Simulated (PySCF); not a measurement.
# C₂H₆BNO: NMR shifts at several levels of theory, part 2 of 2

PySCF 2.14.0. Atoms count from 0. The steps go on from the part before.

**8. Shielding tensors: CAM-B3LYP/pcSseg-2**

What the job is given:

```
{"job": {"kind": "nmr", "xc": "CAM-B3LYP", "basis": "pcSseg-2", "pop": false}, "charge": 0, "multiplicity": 1}
C     -2.276928     0.273518     0.342866
C     -0.890304    -0.000789     0.031866
N      0.209421    -0.217536    -0.226537
B      1.793815    -0.467759    -0.633662
O      2.486992     0.755807    -0.465459
H     -2.929270    -0.277480    -0.349814
H     -2.473243     1.350170     0.236625
H     -2.504344    -0.033888     1.373607
H      1.657104    -0.806384    -1.805412
H      2.079211    -1.403662     0.115850
H      2.885501     0.803595     0.405421
```

With the program's defaults for keys left out, this is: GIAO CAM-B3LYP/pcSseg-2 NMR shielding, non-relativistic, gas phase.

Standard output:

```text
coarse grid: 9128 points
cycle   1  E = -234.4972221749  dE =  5.556e-01  |g| = 8.123e-01  |ddm| = 2.147e+00
cycle   2  E = -234.3468923956  dE =  1.503e-01  |g| = 1.248e+00  |ddm| = 1.334e+00
cycle   3  E = -234.6364014303  dE = -2.895e-01  |g| = 1.109e-01  |ddm| = 8.878e-01
cycle   4  E = -234.6372319638  dE = -8.305e-04  |g| = 9.508e-02  |ddm| = 9.841e-02
cycle   5  E = -234.6389482637  dE = -1.716e-03  |g| = 1.032e-02  |ddm| = 4.892e-02
cycle   6  E = -234.6389723518  dE = -2.409e-05  |g| = 2.581e-03  |ddm| = 9.548e-03
cycle   7  E = -234.6389741231  dE = -1.771e-06  |g| = 6.822e-04  |ddm| = 3.089e-03
final grid: 88056 points
cycle   8  E = -234.6465469407  dE = -5.887e-05  |g| = 4.242e-03  |ddm| = 3.257e-02
cycle   9  E = -234.6465459028  dE =  1.038e-06  |g| = 4.966e-03  |ddm| = 4.877e-03
cycle  10  E = -234.6465501753  dE = -4.273e-06  |g| = 9.283e-04  |ddm| = 2.546e-03
cycle  11  E = -234.6465503030  dE = -1.277e-07  |g| = 4.889e-04  |ddm| = 6.597e-04
cycle  12  E = -234.6465503458  dE = -4.281e-08  |g| = 1.380e-04  |ddm| = 3.129e-04
cycle  13  E = -234.6465503496  dE = -3.806e-09  |g| = 1.693e-05  |ddm| = 7.703e-05
cycle  14  E = -234.6465503497  dE = -1.171e-10  |g| = 4.725e-06  |ddm| = 2.539e-05
converged SCF energy = -234.6465503497

GIAO shielding tensors (ppm)
atom      isotropic    diamagn.    paramagn.     s11        s22        s33       span
  0 C      182.598     236.563     -53.965    174.694    175.848    197.252     22.558
  1 C       61.580     268.363    -206.783    -36.238    -31.293    252.272    288.509
  2 N        8.478     341.262    -332.784   -159.949   -149.733    335.116    495.065
  3 B      104.830     182.409     -77.579     89.589    104.432    120.470     30.881
  4 O      299.894     385.907     -86.013    273.754    288.658    337.270     63.515
  5 H       29.222      27.313       1.909     24.610     27.093     35.963     11.352
  6 H       29.164      27.769       1.394     24.585     27.231     35.676     11.091
  7 H       29.287      27.828       1.459     24.636     27.152     36.072     11.436
  8 H       28.039      28.325      -0.286     24.922     29.166     30.030      5.108
  9 H       28.001      29.197      -1.196     24.962     28.999     30.043      5.081
 10 H       30.916      31.650      -0.733     23.465     26.860     42.424     18.959
```

Wall time 47 s (1 thread of Intel Xeon Platinum 8259CL at 2.50GHz, shared host); peak memory 1.1 GiB.

In short: δ C1 121.0, C0 0.0, N2 253.4, B3 -7.0, H8 3.32, H5 2.11 ppm (means over like atoms).

**9. NMR shieldings: wB97X-D/pcSseg-2**

Settings changed since step 8:

```diff
@@ -1,2 +1,2 @@
-{"job": {"kind": "nmr", "xc": "CAM-B3LYP", "basis": "pcSseg-2", "pop": false}, "charge": 0, "multiplicity": 1}
+{"job": {"kind": "nmr", "xc": "wB97X-D", "basis": "pcSseg-2", "pop": false}, "charge": 0, "multiplicity": 1}
 C     -2.276928     0.273518     0.342866
```

With the program's defaults for keys left out, this is: GIAO wB97X-D/pcSseg-2 NMR shielding, non-relativistic, gas phase.

Standard output:

```text
coarse grid: 9128 points
cycle   1  E = -234.5247614004  dE =  5.769e-01  |g| = 8.170e-01  |ddm| = 2.154e+00
cycle   2  E = -234.4422199906  dE =  8.254e-02  |g| = 1.115e+00  |ddm| = 1.117e+00
cycle   3  E = -234.6681870408  dE = -2.260e-01  |g| = 1.013e-01  |ddm| = 6.816e-01
cycle   4  E = -234.6691093035  dE = -9.223e-04  |g| = 8.270e-02  |ddm| = 9.197e-02
cycle   5  E = -234.6704199511  dE = -1.311e-03  |g| = 9.147e-03  |ddm| = 4.595e-02
cycle   6  E = -234.6704415894  dE = -2.164e-05  |g| = 2.154e-03  |ddm| = 9.879e-03
cycle   7  E = -234.6704431727  dE = -1.583e-06  |g| = 5.983e-04  |ddm| = 3.659e-03
final grid: 88056 points
cycle   8  E = -234.6734792096  dE = -1.631e-04  |g| = 6.912e-03  |ddm| = 7.179e-02
cycle   9  E = -234.6734793792  dE = -1.695e-07  |g| = 7.008e-03  |ddm| = 1.026e-02
cycle  10  E = -234.6734877395  dE = -8.360e-06  |g| = 1.633e-03  |ddm| = 4.105e-03
cycle  11  E = -234.6734882297  dE = -4.902e-07  |g| = 5.976e-04  |ddm| = 1.094e-03
cycle  12  E = -234.6734883042  dE = -7.455e-08  |g| = 2.088e-04  |ddm| = 4.628e-04
cycle  13  E = -234.6734883127  dE = -8.435e-09  |g| = 2.748e-05  |ddm| = 1.218e-04
cycle  14  E = -234.6734883133  dE = -6.240e-10  |g| = 8.902e-06  |ddm| = 6.834e-05
converged SCF energy = -234.6734883133

GIAO shielding tensors (ppm)
atom      isotropic    diamagn.    paramagn.     s11        s22        s33       span
  0 C      182.967     240.715     -57.748    174.962    176.139    197.799     22.837
  1 C       63.653     269.825    -206.172    -33.315    -28.590    252.865    286.180
  2 N       10.331     342.833    -332.501   -157.381   -146.421    334.795    492.176
  3 B      107.109     184.693     -77.584     91.672    106.899    122.755     31.083
  4 O      300.907     386.150     -85.243    273.768    290.123    338.830     65.062
  5 H       29.259      27.139       2.120     24.642     27.108     36.026     11.383
  6 H       29.203      27.780       1.423     24.617     27.246     35.747     11.130
  7 H       29.325      27.803       1.523     24.667     27.168     36.140     11.473
  8 H       28.081      28.436      -0.355     24.976     29.173     30.094      5.118
  9 H       28.035      29.397      -1.361     24.995     29.008     30.103      5.107
 10 H       30.994      31.638      -0.643     23.483     26.915     42.585     19.102
```

Wall time 46 s (1 thread of Intel Xeon Platinum 8259CL at 2.50GHz, shared host); peak memory 1 GiB.

This run: δ C1 120.8, C0 1.4, N2 249.7, B3 -7.2, H8 3.30, H5 2.09 ppm (means over like atoms).

**10. Shielding tensors: LC-wPBE/pcSseg-2**

Settings changed since step 9:

```diff
@@ -1,2 +1,2 @@
-{"job": {"kind": "nmr", "xc": "wB97X-D", "basis": "pcSseg-2", "pop": false}, "charge": 0, "multiplicity": 1}
+{"job": {"kind": "nmr", "xc": "LC-wPBE", "basis": "pcSseg-2", "pop": false}, "charge": 0, "multiplicity": 1}
 C     -2.276928     0.273518     0.342866
```

Level: GIAO LC-wPBE/pcSseg-2 NMR shielding, non-relativistic, gas phase.

Standard output:

```text
coarse grid: 9128 points
cycle   1  E = -234.4496343372  dE =  6.234e-01  |g| = 8.131e-01  |ddm| = 2.144e+00
cycle   2  E = -234.4203323032  dE =  2.930e-02  |g| = 1.003e+00  |ddm| = 9.800e-01
cycle   3  E = -234.5956822033  dE = -1.753e-01  |g| = 8.979e-02  |ddm| = 5.724e-01
cycle   4  E = -234.5966213704  dE = -9.392e-04  |g| = 7.468e-02  |ddm| = 8.929e-02
cycle   5  E = -234.5976534136  dE = -1.032e-03  |g| = 1.090e-02  |ddm| = 4.431e-02
cycle   6  E = -234.5976845044  dE = -3.109e-05  |g| = 2.444e-03  |ddm| = 1.040e-02
cycle   7  E = -234.5976867580  dE = -2.254e-06  |g| = 6.253e-04  |ddm| = 4.284e-03
final grid: 88056 points
cycle   8  E = -234.5983062783  dE = -1.086e-04  |g| = 3.696e-03  |ddm| = 4.623e-02
cycle   9  E = -234.5983085474  dE = -2.269e-06  |g| = 1.889e-03  |ddm| = 4.020e-03
cycle  10  E = -234.5983089832  dE = -4.358e-07  |g| = 7.208e-04  |ddm| = 1.482e-03
cycle  11  E = -234.5983090527  dE = -6.951e-08  |g| = 3.549e-04  |ddm| = 6.055e-04
cycle  12  E = -234.5983090787  dE = -2.592e-08  |g| = 8.247e-05  |ddm| = 2.053e-04
cycle  13  E = -234.5983090802  dE = -1.570e-09  |g| = 3.001e-05  |ddm| = 6.296e-05
cycle  14  E = -234.5983090805  dE = -2.972e-10  |g| = 8.555e-06  |ddm| = 3.988e-05
converged SCF energy = -234.5983090805

GIAO shielding tensors (ppm)
atom      isotropic    diamagn.    paramagn.     s11        s22        s33       span
  0 C      186.842     238.982     -52.140    179.160    180.187    201.179     22.019
  1 C       63.557     268.819    -205.262    -35.950    -30.615    257.237    293.187
  2 N       14.000     340.960    -326.960   -153.146   -142.878    338.024    491.170
  3 B      107.594     183.873     -76.279     91.458    108.110    123.214     31.756
  4 O      309.334     385.930     -76.597    281.929    298.901    347.171     65.242
  5 H       29.275      27.364       1.911     24.564     27.004     36.257     11.693
  6 H       29.218      27.919       1.299     24.535     27.137     35.982     11.446
  7 H       29.339      27.956       1.383     24.597     27.067     36.354     11.757
  8 H       28.081      28.544      -0.463     24.954     29.140     30.151      5.197
  9 H       28.054      29.337      -1.283     25.003     29.011     30.149      5.145
 10 H       30.950      31.553      -0.603     23.344     26.738     42.767     19.423
```

Wall time 60 s (1 thread of Intel Xeon Platinum 8259CL at 2.50GHz, shared host); peak memory 0.98 GiB.

This run: δ C1 124.7, C0 1.5, N2 250.1, B3 -8.6, H8 3.25, H5 2.04 ppm (means over like atoms).

**11. Shielding tensors: PBE0/6-31G**

Settings changed since step 10:

```diff
@@ -1,2 +1,2 @@
-{"job": {"kind": "nmr", "xc": "LC-wPBE", "basis": "pcSseg-2", "pop": false}, "charge": 0, "multiplicity": 1}
+{"job": {"kind": "nmr", "xc": "PBE0", "basis": "6-31G", "pop": true}, "charge": 0, "multiplicity": 1}
 C     -2.276928     0.273518     0.342866
```

Level: GIAO PBE0/6-31G NMR shielding, non-relativistic, gas phase.

Standard output:

```text
coarse grid: 9128 points
cycle   1  E = -234.2096882100  dE =  5.759e-01  |g| = 7.474e-01  |ddm| = 3.067e+00
cycle   2  E = -233.8566426428  dE =  3.530e-01  |g| = 1.469e+00  |ddm| = 2.185e+00
cycle   3  E = -234.3343266633  dE = -4.777e-01  |g| = 1.365e-01  |ddm| = 1.610e+00
cycle   4  E = -234.3350829139  dE = -7.563e-04  |g| = 1.353e-01  |ddm| = 1.913e-01
cycle   5  E = -234.3388329424  dE = -3.750e-03  |g| = 2.528e-02  |ddm| = 1.112e-01
cycle   6  E = -234.3389930630  dE = -1.601e-04  |g| = 4.165e-03  |ddm| = 2.602e-02
cycle   7  E = -234.3389975816  dE = -4.519e-06  |g| = 1.069e-03  |ddm| = 4.926e-03
final grid: 88056 points
cycle   8  E = -234.2986943805  dE = -1.306e-05  |g| = 5.501e-03  |ddm| = 1.525e-02
cycle   9  E = -234.2986905813  dE =  3.799e-06  |g| = 7.076e-03  |ddm| = 1.066e-02
cycle  10  E = -234.2987012760  dE = -1.069e-05  |g| = 2.023e-03  |ddm| = 6.451e-03
cycle  11  E = -234.2987021487  dE = -8.726e-07  |g| = 3.714e-04  |ddm| = 1.515e-03
cycle  12  E = -234.2987021762  dE = -2.754e-08  |g| = 6.394e-05  |ddm| = 3.195e-04
cycle  13  E = -234.2987021770  dE = -7.894e-10  |g| = 2.646e-05  |ddm| = 8.467e-05
converged SCF energy = -234.2987021770

GIAO shielding tensors (ppm)
atom      isotropic    diamagn.    paramagn.     s11        s22        s33       span
  0 C      196.422     248.127     -51.705    187.477    188.839    212.951     25.474
  1 C       92.542     274.507    -181.966      9.934     14.297    253.394    243.460
  2 N       45.629     329.120    -283.491   -106.852    -91.311    335.050    441.901
  3 B      121.184     188.692     -67.508    105.983    123.118    134.451     28.468
  4 O      301.840     386.983     -85.143    264.867    302.157    338.495     73.628
  5 H       30.332      27.615       2.717     25.553     28.374     37.068     11.515
  6 H       30.235      27.905       2.330     25.456     28.396     36.854     11.398
  7 H       30.399      27.971       2.428     25.528     28.494     37.174     11.645
  8 H       28.428      29.077      -0.649     25.121     29.285     30.877      5.757
  9 H       28.731      29.653      -0.922     25.396     29.870     30.928      5.532
 10 H       32.607      29.759       2.848     26.058     28.737     43.026     16.968
```

Wall time 6.4 s (1 thread of Intel Xeon Platinum 8259CL at 2.50GHz, shared host); peak memory 0.46 GiB.

This run: δ C1 107.0, C0 3.1, N2 215.1, B3 -8.0, H8 4.03, H5 2.29 ppm (means over like atoms).

**12. Nuclear shieldings: PBE0/STO-3G**

Settings changed since step 11:

```diff
@@ -1,2 +1,2 @@
-{"job": {"kind": "nmr", "xc": "PBE0", "basis": "6-31G", "pop": true}, "charge": 0, "multiplicity": 1}
+{"job": {"kind": "nmr", "xc": "PBE0", "basis": "STO-3G", "pop": true}, "charge": 0, "multiplicity": 1}
 C     -2.276928     0.273518     0.342866
```

With the program's defaults for keys left out, this is: GIAO PBE0/STO-3G NMR shielding, non-relativistic, gas phase.

Standard output:

```text
coarse grid: 9128 points
cycle   1  E = -231.2276192496  dE =  6.856e-01  |g| = 6.477e-01  |ddm| = 4.131e+00
cycle   2  E = -230.2414489526  dE =  9.862e-01  |g| = 1.764e+00  |ddm| = 3.238e+00
cycle   3  E = -231.3468828922  dE = -1.105e+00  |g| = 3.151e-01  |ddm| = 2.821e+00
cycle   4  E = -231.3663734062  dE = -1.949e-02  |g| = 1.782e-01  |ddm| = 5.104e-01
cycle   5  E = -231.3743799161  dE = -8.007e-03  |g| = 3.347e-02  |ddm| = 2.050e-01
cycle   6  E = -231.3747184952  dE = -3.386e-04  |g| = 4.184e-03  |ddm| = 4.423e-02
cycle   7  E = -231.3747243753  dE = -5.880e-06  |g| = 8.537e-04  |ddm| = 6.703e-03
final grid: 88056 points
cycle   8  E = -231.3552101489  dE = -7.013e-06  |g| = 3.624e-03  |ddm| = 1.555e-02
cycle   9  E = -231.3552102759  dE = -1.270e-07  |g| = 3.614e-03  |ddm| = 9.892e-03
cycle  10  E = -231.3552140759  dE = -3.800e-06  |g| = 1.031e-03  |ddm| = 5.323e-03
cycle  11  E = -231.3552143398  dE = -2.638e-07  |g| = 1.760e-04  |ddm| = 1.056e-03
cycle  12  E = -231.3552143481  dE = -8.302e-09  |g| = 1.792e-05  |ddm| = 2.005e-04
cycle  13  E = -231.3552143482  dE = -1.132e-10  |g| = 7.440e-06  |ddm| = 4.269e-05
converged SCF energy = -231.3552143482

GIAO shielding tensors (ppm)
atom      isotropic    diamagn.    paramagn.     s11        s22        s33       span
  0 C      220.163     244.884     -24.721    212.426    213.085    234.979     22.553
  1 C      142.119     266.893    -124.775     82.023     83.122    261.211    179.188
  2 N      136.240     324.775    -188.535     32.694     47.578    328.450    295.756
  3 B      127.927     195.831     -67.904    106.407    131.104    146.269     39.862
  4 O      352.965     374.064     -21.099    282.071    370.528    406.296    124.225
  5 H       30.321      28.362       1.959     25.302     27.600     38.062     12.760
  6 H       30.319      28.787       1.532     25.251     27.759     37.947     12.696
  7 H       30.415      28.798       1.617     25.329     27.819     38.098     12.769
  8 H       30.509      31.098      -0.590     27.537     30.572     33.416      5.879
  9 H       31.032      31.861      -0.829     27.975     31.199     33.922      5.946
 10 H       34.346      30.393       3.952     28.959     31.051     43.027     14.068
```

It took 3.2 s on 1 thread of Intel Xeon Platinum 8259CL at 2.50GHz, shared host; peak memory 0.46 GiB.

This run: δ C1 92.6, C0 14.5, N2 158.5, B3 0.8, H5 2.25, H8 1.83 ppm (means over like atoms).

**13. Side by side: NMR shifts**

Shifts (ppm) of some atoms, chosen among heavy atoms and hydrogens apart, means over like atoms, with basis size and wall time:

| run | C1 | C0 | H8 | H10 | N2 | B3 | O4 | functions | time |
| --- | --- | --- | --- | --- | --- | --- | --- | --- | --- |
| PBE0/pcSseg-2 | 120.0 | 1.1 | 3.42 | 0.35 | 251.8 | -7.1 | 29.3 | 264 | 49 s |
| mPW1PW91/pcSseg-2 | 120.0 | 1.3 | 3.38 | 0.34 | 251.3 | -6.9 | 28.4 | 264 | 45 s |
| WP04/pcSseg-2 | 116.3 | 3.8 | 2.88 | 0.46 | 240.9 | -4.5 | 25.1 | 264 | 43 s |
| B97-2/pcSseg-2 | 117.5 | 1.7 | 3.36 | 0.32 | 245.5 | -6.6 | 28.2 | 264 | 48 s |
| BHandHLYP/pcSseg-2 | 121.0 | 0.6 | 3.14 | 0.49 | 250.4 | -5.0 | 25.2 | 264 | 38 s |
| CAM-B3LYP/pcSseg-2 | 121.0 | 0.0 | 3.32 | 0.42 | 253.4 | -7.0 | 29.9 | 264 | 47 s |
| wB97X-D/pcSseg-2 | 120.8 | 1.4 | 3.30 | 0.36 | 249.7 | -7.2 | 25.9 | 264 | 46 s |
| LC-wPBE/pcSseg-2 | 124.7 | 1.5 | 3.25 | 0.37 | 250.1 | -8.6 | 23.3 | 264 | 60 s |
| PBE0/6-31G | 107.0 | 3.1 | 4.03 | 0.01 | 215.1 | -8.0 | 16.6 | 57 | 6.4 s |
| PBE0/STO-3G | 92.6 | 14.5 | 1.83 | -1.74 | 158.5 | 0.8 | -11.3 | 31 | 3.2 s |

**14. What came out**

The summary covers parts 1 to 2.

| quantity | value |
| --- | --- |
| point group | C1 |
| rotational constants (main isotopes) | 21.87, 2.04, 1.93 GHz |
| 13C shifts against TMS (PBE0/pcSseg-2) | 120.0, 1.1 ppm |
| 1H shifts against TMS (PBE0/pcSseg-2, means over atoms taken as alike) | 3.42, 2.11, 0.35 ppm |
| 15N shifts against NH3 (PBE0/pcSseg-2) | 251.8 ppm |
| 11B shifts against BF3·OEt2 (PBE0/pcSseg-2) | -7.1 ppm |
| 17O shifts against H2O (PBE0/pcSseg-2) | 29.3 ppm |
| range of the shift of N2 (minimal bases aside) | 215.1 to 253.4 ppm |
| property runs in this session | 10, of which 0 failed and 1 gave unsound results |

What this shows: Single values in the summary come from the first sound run of each kind (PBE0/pcSseg-2), which need not be the best level. The start of the PBE0/def2-SVP relaxation was shaken at random by about 0.01 Å, so part of the energy gained, and of the first lengths quoted, undoes that. Relaxing lowered the energy by 0.223 eV in 45 steps; the close pair that moved most is B3–H8, from 1.173 to 1.227 Å. At PBE0/pcSseg-2: The largest span, 489 ppm, is at N2, where the paramagnetic term is -334 ppm. Leaving out the minimal-basis runs, which are unusable for shieldings: In ppm, N2 moves most: its shift spreads over 38.3 ppm, from 215.1 (PBE0/6-31G) to 253.4 (CAM-B3LYP/pcSseg-2). The geometry optimisation behind these runs did not converge, so the values belong to an unrelaxed structure.
